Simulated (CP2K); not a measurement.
# A workflow on C2H5AlCl (SMILES [CH2][Al]([CH3])[Cl])

Wanted: a structure relaxation (PM3), then vibrational wavenumbers of C2H5AlCl. 

The results are computed with CP2K 2026.2.

5 further runs of the same task are left out: 5 set aside as unsound or not needed.

**1. The structure to begin with**

C2H5AlCl has 9 atoms, charge 0, and is taken as a doublet. As SMILES, `[CH2][Al]([CH3])[Cl]`. All atoms were displaced at random from a relaxed shape. The run starts from this shape.

Bond lengths: C1–Al2 1.981 Å, Al2–C3 1.961 Å, Al2–Cl4 2.009 Å, C1–H5 1.150 Å, C1–H6 1.093 Å, C3–H7 1.135 Å, C3–H8 1.033 Å, C3–H9 1.110 Å. Some angles: C1–Al2–C3 119.6°, C1–Al2–Cl4 119.4°, C3–Al2–Cl4 120.9°, Al2–C1–H5 122.0°, Al2–C1–H6 129.8°, Al2–C3–H7 117.9°, Al2–C3–H8 112.9°, Al2–C3–H9 114.8°, H5–C1–H6 107.1°, H7–C3–H8 103.6°.

**2. A structure relaxation at PM3 (run 1)**

Input file molecule.xyz:

```xyz
9

C     -0.761388     1.626174    -0.659973
Al    -0.090442    -0.237393    -0.669115
C      0.578087    -1.034801     0.993553
Cl    -0.201369    -1.318285    -2.359032
H     -1.042688     2.177229    -1.628914
H     -0.752466     2.369272     0.142048
H      0.099061    -0.708661     1.968906
H      0.487542    -2.063419     1.011575
H      1.646768    -0.829173     1.211149
```

Input file run.inp:

```
&GLOBAL
  PROJECT run
  RUN_TYPE GEO_OPT
  PRINT_LEVEL LOW
&END

&FORCE_EVAL
  METHOD QS
  &DFT
    MULTIPLICITY 2
    LSD T
    &QS
      METHOD PM3
      EPS_DEFAULT 1.0E-10
      &SE
        &COULOMB
          CUTOFF [angstrom] 50
          RC_RANGE [angstrom] 0
        &END
        &EXCHANGE
          CUTOFF [angstrom] 50
          RC_RANGE [angstrom] 0
        &END
      &END
    &END
    &POISSON
      PERIODIC NONE
      POISSON_SOLVER ANALYTIC
    &END
    &SCF
      SCF_GUESS ATOMIC
      EPS_SCF 1.0E-07
      MAX_SCF 100
      ADDED_MOS 2
      &DIAGONALIZATION
        ALGORITHM STANDARD
      &END
      &MIXING
        METHOD DIRECT_P_MIXING
        ALPHA 0.4
      &END
    &END
    &PRINT
      &MOMENTS
        PERIODIC F
        REFERENCE COM
        MAX_MOMENT 1
      &END
      &MULLIKEN OFF
      &END
      &HIRSHFELD OFF
      &END
    &END
  &END
  &SUBSYS
    &CELL
      ABC 12.7 14.4 14.3
      PERIODIC NONE
    &END
    &TOPOLOGY
      COORD_FILE_NAME molecule.xyz
      COORD_FILE_FORMAT XYZ
      &CENTER_COORDINATES
      &END
    &END
  &END
&END

&MOTION
  &GEO_OPT
    OPTIMIZER BFGS
    MAX_ITER 100
    MAX_FORCE 1.0E-04
    RMS_FORCE 6.7E-05
  &END
  &PRINT
    &TRAJECTORY
      &EACH
        GEO_OPT 1
      &END
    &END
    &FORCES ON
      &EACH
        GEO_OPT 1
      &END
    &END
    &RESTART OFF
    &END
    &RESTART_HISTORY OFF
    &END
  &END
&END
```

Run with:

```
$ OMP_NUM_THREADS=1 cp2k.psmp -i run.inp > run.out 2>&1
```

Output:

```text
CP2K| version string:                                       CP2K version 2026.2
[...]
 GLOBAL| Method name                                                        CP2K
[...]
 GLOBAL| Run type                                                        GEO_OPT
[...]
                             - Atoms:                                          9
[...]
                             - Spherical basis functions:                     21
[...]
 Number of electrons:                                                         12
[...]
     1 P_Mix/Diag. 0.40E+00    0.0     0.44728710       -20.0936741364 -2.01E+01
[...]
  *** SCF run converged in    52 steps ***
[...]
 ENERGY| Total FORCE_EVAL ( QS ) energy [hartree]            -25.007139576148600
[...]
 OPT| Step number                                                              0
[...]
 OPT| Total energy [hartree]                                      -25.0071395761
[...]
 OPT| Step number                                                             14
[...]
 OPT| Total energy [hartree]                                      -25.0278051737
[...]
 OPT| Step number                                                             15
[...]
 OPT| Total energy [hartree]                                      -25.0278053939
[...]
 ***                    GEOMETRY OPTIMIZATION COMPLETED                      ***
[...]
    59 DIIS/Diag.  0.10E-06    0.0     0.00000010       -25.0278053939 -1.35E-13
  *** SCF run converged in    59 steps ***
  Core-core repulsion energy [eV]:                           1070.44867056339058
  Core Hamiltonian energy [eV]:                             -1016.30403457188720
  Two-electron integral energy [eV]:                        -1470.37171130294541
  Electronic energy [eV]:                                   -1751.48989022336013
  Total energy [eV]:                                         -681.04121965996933
  Atomic reference energy [eV]:                               680.70805192822036
  Heat of formation [kcal/mol]:                                -7.68303102276863
[...]
 SE_DIPOLE| Moment [Debye]         -0.08183099      -1.44009309      -1.96849187
 SE_DIPOLE| Derivative [a.u.]       0.00000000       0.00000000       0.00000000
 ENERGY| Total FORCE_EVAL ( QS ) energy [hartree]            -25.027805393876712
[...]
```

It took 3.3 s on 1 thread of Intel Xeon Platinum 8375C at 2.90GHz (Ice Lake), shared host; peak memory 0.18 GiB.

The path in brief:

| step | energy from the first frame kept (eV) | largest force (eV/Å) |
| --- | --- | --- |
| 1 | 0.0000 | 1.0762 |
| 2 | -0.0989 | 0.8441 |
| 3 | -0.1148 | 0.2517 |
| 4 | -0.1191 | 0.0799 |
| 5 | -0.1197 | 0.0430 |
| 6 | -0.1199 | 0.0236 |
| 7 | -0.1202 | 0.0324 |
| 8 | -0.1205 | 0.0489 |
| 9 | -0.1207 | 0.0358 |
| 10 | -0.1209 | 0.0289 |
| 11 | -0.1209 | 0.0246 |
| 12 | -0.1210 | 0.0182 |
| 13 | -0.1210 | 0.0144 |
| 14 | -0.1211 | 0.0055 |
| 15 | -0.1211 | 0.0037 |
| 16 | -0.1211 | 0.0037 |

After the run. Bond lengths: C1–Al2 1.827 Å, Al2–C3 1.883 Å, Al2–Cl4 2.023 Å, C1–H5 1.077 Å, C1–H6 1.078 Å, C3–H7 1.094 Å, C3–H8 1.092 Å, C3–H9 1.097 Å. Some angles: C1–Al2–C3 124.7°, C1–Al2–Cl4 117.4°, C3–Al2–Cl4 118.0°, Al2–C1–H5 123.5°, Al2–C1–H6 122.2°, Al2–C3–H7 111.2°, Al2–C3–H8 112.7°, Al2–C3–H9 110.3°, H5–C1–H6 114.3°, H7–C3–H8 107.9°.

**3. The harmonic vibrations at PM3 (run 2)**

Input file calc.py:

```python
import numpy as np
from ase import Atoms
from ase.calculators.cp2k import CP2K
from ase.vibrations import Vibrations
from ase.thermochemistry import IdealGasThermo

atoms = Atoms(['C', 'Al', 'C', 'Cl', 'H', 'H', 'H', 'H', 'H'],
              positions=[(5.367570, 8.621280, 6.675005),
                         (5.934178, 6.886491, 6.770016),
                         (6.602486, 6.062272, 8.325291),
                         (5.856003, 5.788087, 5.073005),
                         (5.038462, 9.089659, 5.762632),
                         (5.335585, 9.263889, 7.540380),
                         (6.082589, 6.421491, 9.218484),
                         (6.511541, 4.974552, 8.298086),
                         (7.666245, 6.297122, 8.452838)])
atoms.set_cell([12.6, 14.3, 14.1])
atoms.center()
inp = """
&FORCE_EVAL
 METHOD QS
 &DFT
  MULTIPLICITY 2
  SPIN_POLARIZED T
  &QS
   METHOD PM3
   EPS_DEFAULT 1.0E-10
   &SE
    &COULOMB
     CUTOFF [angstrom] 50
     RC_RANGE [angstrom] 0
    &END COULOMB
    &EXCHANGE
     CUTOFF [angstrom] 50
     RC_RANGE [angstrom] 0
    &END EXCHANGE
   &END SE
  &END QS
  &POISSON
   PERIODIC NONE
   POISSON_SOLVER ANALYTIC
  &END POISSON
  # SCF settings
  &SCF
   SCF_GUESS ATOMIC
   EPS_SCF 1.0E-08
   MAX_SCF 100
   ADDED_MOS 2
   &DIAGONALIZATION
    ALGORITHM STANDARD
   &END DIAGONALIZATION
   &MIXING
    METHOD DIRECT_P_MIXING
    ALPHA 0.4
   &END MIXING
  &END SCF
  # extra output
  &PRINT
   &MOMENTS
    PERIODIC F
    REFERENCE COM
    MAX_MOMENT 1
   &END MOMENTS
   &MULLIKEN OFF
   &END MULLIKEN
   &HIRSHFELD OFF
   &END HIRSHFELD
  &END PRINT
 &END DFT
 &SUBSYS
 &END SUBSYS
&END FORCE_EVAL
"""
cp2k = CP2K(command="cp2k.psmp -s", label="job", inp=inp, basis_set=None, basis_set_file=None, potential_file=None, pseudo_potential=None, xc=None, cutoff=None, max_scf=None, charge=None, uks=False,
            force_eval_method=None, print_level="LOW", poisson_solver=None, stress_tensor=False)
atoms.calc = cp2k
energy = atoms.get_potential_energy()
print(f"energy {energy:.6f} eV")
vib = Vibrations(atoms, delta=0.01)
vib.run()
vib.summary()
modes = vib.get_energies()[-21:]
thermo = IdealGasThermo(vib_energies=modes, potentialenergy=energy, atoms=atoms, geometry="nonlinear", symmetrynumber=1, spin=0.5, ignore_imag_modes=True)
thermo.get_gibbs_energy(temperature=298.15, pressure=101325.0)
```

Run with:

```
$ OMP_NUM_THREADS=1 python calc.py
```

Output:

```text
energy -681.041220 eV
AssertionError
<dir> RuntimeWarning: CP2K-shell not ready, sending SIGTERM.
```

job.out:

```text
CP2K| version string:                                       CP2K version 2026.2
 CP2K| Input file name                                                   job.inp

 GLOBAL| Basis set file name                                           BASIS_SET
 GLOBAL| Potential file name                                           POTENTIAL
 GLOBAL| Coordinate file name                                      __STD_INPUT__
 GLOBAL| Method name                                                        CP2K
 GLOBAL| Project name                                                        job
 GLOBAL| Run type                                                   ENERGY_FORCE
 GLOBAL| FFT library                                                       FFTW3
 GLOBAL| Diagonalization library                                       ScaLAPACK
 GLOBAL| Global print level                                                  LOW
 GLOBAL| Total number of message passing processes                             1
 GLOBAL| Number of threads for this process                                    1
 GLOBAL| CPU model name            Intel(R) Xeon(R) Platinum 8375C CPU @ 2.90GHz

 GENERATE|  Preliminary Number of Bonds generated:                             0
 GENERATE|  Achieved consistency in connectivity generation.

 *** WARNING in qs_kind_types.F:2264 :: Information provided in the input ***
 *** file regarding BASIS for KIND <C> will be ignored!                   ***

 *** WARNING in qs_kind_types.F:2264 :: Information provided in the input ***
 *** file regarding BASIS for KIND <Al> will be ignored!                  ***

 *** WARNING in qs_kind_types.F:2264 :: Information provided in the input ***
 *** file regarding BASIS for KIND <Cl> will be ignored!                  ***

 *** WARNING in qs_kind_types.F:2264 :: Information provided in the input ***
 *** file regarding BASIS for KIND <H> will be ignored!                   ***

[... 61 lines left out ...]
  Step     Update method      Time    Convergence         Total energy    Change
[... 100 lines left out ...]
 SE_DIPOLE| Dipole type                                             non-periodic
[... 25 lines left out ...]
  Step     Update method      Time    Convergence         Total energy    Change
[... 89 lines left out ...]
 SE_DIPOLE| Dipole type                                             non-periodic
[... 25 lines left out ...]
  Step     Update method      Time    Convergence         Total energy    Change
[... 100 lines left out ...]
 SE_DIPOLE| Dipole type                                             non-periodic
[... 25 lines left out ...]
  Step     Update method      Time    Convergence         Total energy    Change
[... 91 lines left out ...]
 SE_DIPOLE| Dipole type                                             non-periodic
[... 25 lines left out ...]
  Step     Update method      Time    Convergence         Total energy    Change
[... 109 lines left out ...]
 SE_DIPOLE| Dipole type                                             non-periodic
[... 25 lines left out ...]
  Step     Update method      Time    Convergence         Total energy    Change
[... 86 lines left out ...]
 SE_DIPOLE| Dipole type                                             non-periodic
[... 25 lines left out ...]
  Step     Update method      Time    Convergence         Total energy    Change
[... 91 lines left out ...]
    91 DIIS/Diag.  0.23E-07    0.0     0.00000002       -25.0277171263  3.91E-14
    92 DIIS/Diag.  0.22E-07    0.0     0.00000002       -25.0277171263 -2.13E-14
    93 DIIS/Diag.  0.21E-07    0.0     0.00000002       -25.0277171263  7.11E-15
    94 DIIS/Diag.  0.21E-07    0.0     0.00000002       -25.0277171263 -1.42E-14
    95 DIIS/Diag.  0.20E-07    0.0     0.00000002       -25.0277171263 -1.42E-14
    96 DIIS/Diag.  0.19E-07    0.0     0.00000002       -25.0277171263 -7.11E-15
    97 DIIS/Diag.  0.19E-07    0.0     0.00000002       -25.0277171263  3.55E-15
    98 DIIS/Diag.  0.18E-07    0.0     0.00000002       -25.0277171263  1.07E-14
    99 DIIS/Diag.  0.17E-07    0.0     0.00000002       -25.0277171263 -3.20E-14
   100 DIIS/Diag.  0.17E-07    0.0     0.00000002       -25.0277171263  0.00E+00

  Leaving inner SCF loop after reaching   100 steps.

  Core-core repulsion energy [eV]:                           1070.44099516633241
  Core Hamiltonian energy [eV]:                             -1016.28064882195895
  Two-electron integral energy [eV]:                        -1470.39832824073665
  Electronic energy [eV]:                                   -1751.47981294232727

  Total energy [eV]:                                         -681.03881777599486

  Atomic reference energy [eV]:                               680.70805192822036
  Heat of formation [kcal/mol]:                                -7.62764225810146

 *******************************************************************************
 *   ___                                                                       *
 *  /   \                                                                      *
 * [ABORT]                                                                     *
 *  \___/     SCF run NOT converged. To continue the calculation regardless,   *
 *    |             please set the keyword IGNORE_CONVERGENCE_FAILURE.         *
 *  O/|                                                                        *
 * /| |                                                                        *
 * / \                                                            qs_scf.F:702 *
 *******************************************************************************

 ===== Routine Calling Stack =====

            4 scf_env_do_scf
            3 qs_energies
            2 qs_forces
            1 CP2K
```

It took 4.2 s on 1 thread of Intel Xeon Platinum 8375C at 2.90GHz (Ice Lake), shared host; peak memory 0.18 GiB.

No converged result was reached.

**4. Summary of results**

```
                           quantity                      value
run 1, PM3: total energy at the end               -25.02781 Eh
          run 1, PM3: dipole moment                     2.44 D
      run 1, PM3: heat of formation              -7.7 kcal/mol
                         run 2, PM3  no result (not converged)
```

**Reading.** The optimisation (run 1, PM3) took 15 steps. 1 of the 2 runs did not end normally.
